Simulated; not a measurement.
# Mo12H: the cost of one run

Program: an electronic-structure code. Level of theory: DFT PBE, scalar-relativistic, plane waves, PAW. These are calculated values, not measurements.

The COD entry's cell or inner coordinates are ideal or old and differ from later refinements, so a difference from it is no clean test against experiment.

## Step 1: The starting structure

It takes space group Im-3m (No. 229, cubic). The conventional cell has a = 3.142 Å, b = 3.142 Å, c = 3.142 Å, α = 90.00°, β = 90.00°, γ = 90.00°. Around Mo (site symmetry m-3m) lie 8 Mo at 2.72 Å.

Coordinates:

```cif
data_structure
_symmetry_space_group_name_H-M 'P 1'
_symmetry_Int_Tables_number 1
_cell_length_a 2.7211
_cell_length_b 2.7211
_cell_length_c 2.7211
_cell_angle_alpha 109.471
_cell_angle_beta 109.471
_cell_angle_gamma 109.471
_cell_volume 15.51
loop_
_atom_site_label
_atom_site_type_symbol
_atom_site_fract_x
_atom_site_fract_y
_atom_site_fract_z
_atom_site_occupancy
Mo1 Mo 0.00000 0.00000 0.00000 1
```

Source of the structure: the Crystallography Open Database.

## Step 7: Setting up the map

Atoms count from 1 in the order of the input.

H is moved over the surface cell; relaxed at each place: the height of the adsorbate's atoms; substrate rigid; the origin of the map has the adsorbate above Mo9.

The axes are (1) position of H13 along the first surface vector, from above Mo9: 6 values from 0.000 to 0.833, periodic; (2) position of H13 along the second surface vector, from above Mo9: 6 values from 0.000 to 0.833, periodic.

Relaxed at each point: the height of the adsorbate's atoms; substrate rigid. Points are written as (first, second).

The two vectors of the plane (Å): (2.737, 0.000, 0.000); (-0.912, 2.580, 0.000).

(The set-up runs are not shown.)

## Step 8: The run at (0/6, 0/6) of the map's two axes

input.yaml

```yaml
crystal:
  lattice:
    - [5.4740909337, 0.0, 0.0]
    - [-1.8246969779, 5.1610224267, 0.0]
    - [0.0, 0.0, 19.8082441144]
  atoms:
    - { symbol: Mo, position: [0.25, 0.25, 0.201936122] }
    - { symbol: Mo, position: [0.25, 0.75, 0.201936122] }
    - { symbol: Mo, position: [0.75, 0.25, 0.201936122] }
    - { symbol: Mo, position: [0.75, 0.75, 0.201936122] }
    - { symbol: Mo, position: [0.0, 0.0, 0.3106875863] }
    - { symbol: Mo, position: [0.0, 0.5, 0.3106875863] }
    - { symbol: Mo, position: [0.5, 0.0, 0.3106875863] }
    - { symbol: Mo, position: [0.5, 0.5, 0.3106875863] }
    - { symbol: Mo, position: [0.25, 0.25, 0.4194336493] }
    - { symbol: Mo, position: [0.25, 0.75, 0.4194336493] }
    - { symbol: Mo, position: [0.75, 0.25, 0.4194336493] }
    - { symbol: Mo, position: [0.75, 0.75, 0.4194336493] }
    - { symbol: H, position: [0.25, 0.25, 0.513333946] }
basis:
  ecutwfc: 420
kpoints:
  mp_grid: { grid: [5, 5, 1] }
hamiltonian:
  xc: pbe
  pseudopotentials: { kind: paw, paw: { folder: soft_1 } }
scf:
  occupations: { method: gaussian, width: 0.1 }
output:
  forces: true
  eigenvalues: true
relax:
  adjacent_minimum: "off"
  f_tol: 0.025
  max_steps: 16
  constraints:
    - { sites: [0, 1, 2, 3, 4, 5, 6, 7, 8, 9, 10, 11] }
    - { sites: [12], fix: xy }
efield:
  axis: 3
  dipole_correction: true
  ramp_width: 0.04
```

Started as:

```sh
$ dft run input.yaml --threads 4 --pin off --max-ram 12288MiB --backend cpu --events-out ev --progress --plain --runs-dir out
```

What time and memory should one allow on 4 threads of Intel Xeon 6975P-C (Granite Rapids), shared host?

About 25 s, with a peak of 1.6 GiB.
